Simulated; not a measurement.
This script makes vertical spin-state energies of C3H7FSi, SMILES C[C@@H]1[SiH2][C@H]1F with the Python package of the program (0.2.0).

`c3h7fsi.xyz`
```text
12

C     1.39410    0.11220    0.51720
C     0.27360    0.07650   -0.46120
Si   -1.44110    0.62810    0.10500
C    -0.76010   -0.98890   -0.39460
F    -1.16380   -1.53840   -1.60050
H     1.11580   -0.27810    1.50260
H     1.76120    1.13620    0.64520
H     2.22700   -0.49440    0.14600
H     0.55460    0.45540   -1.43460
H    -1.33660    1.05430    1.52350
H    -1.93070    1.60420   -0.90020
H    -0.69410   -1.76710    0.35160
```

The script, `spin.py`:
```python
"""Vertical spin-state energies of C3H7FSi."""

import warnings

import dft as az

BASIS = "def2-SVP"
XC = "hf"

warnings.simplefilter("ignore", az.DeckWarning)

geometry = az.Crystal.molecule_from_extxyz("c3h7fsi.xyz")

calculation = geometry.calculation().basis(gaussian=BASIS).functional(XC)
found = {}
for unpaired in [0, 2]:
    report = calculation.spin("collinear", total=unpaired).run(threads=1).report
    s = unpaired / 2
    found[unpaired] = report["free_energy_ev"]
    print(f"2S+1 = {unpaired + 1}: E = {found[unpaired]:.5f} eV, <S^2> = {abs(report['mean_field']['state']['spin_squared']):.3f} (pure state {s * (s + 1):.2f})")
lowest = min(found, key=found.get)
for unpaired, e in found.items():
    print(f"multiplicity {unpaired + 1}: {(e - found[lowest]):.3f} eV above the lowest")
```

Which spin state is lowest at this geometry, and how far above lie the others?

In order: multiplicity 1 (+0.00 eV) and multiplicity 3 (+3.68 eV), all at the one geometry.

The output:

```console
$ python spin.py
2S+1 = 1: E = -13760.99849 eV, <S^2> = 0.000 (pure state 0.00)
2S+1 = 3: E = -13757.31702 eV, <S^2> = 2.018 (pure state 2.00)
multiplicity 1: 0.000 eV above the lowest
multiplicity 3: 3.681 eV above the lowest
```

Notes:
- These settings explore the input space; basis and method may be short of convergence.
- The geometry is a force-field or estimated start, not a minimum of this method, and the basis set is short of its limit. All parts are taken at fixed geometry, without zero-point energy.
- Hartree-Fock leaves correlation out, so it favours high-spin states too much.
- It ran for 2.8 s on 1 thread of AMD EPYC 9R45 (Zen 5), on a shared host, peak memory 0.32 GiB.

(Lines on the test bed's own set-up are left out of the output.)
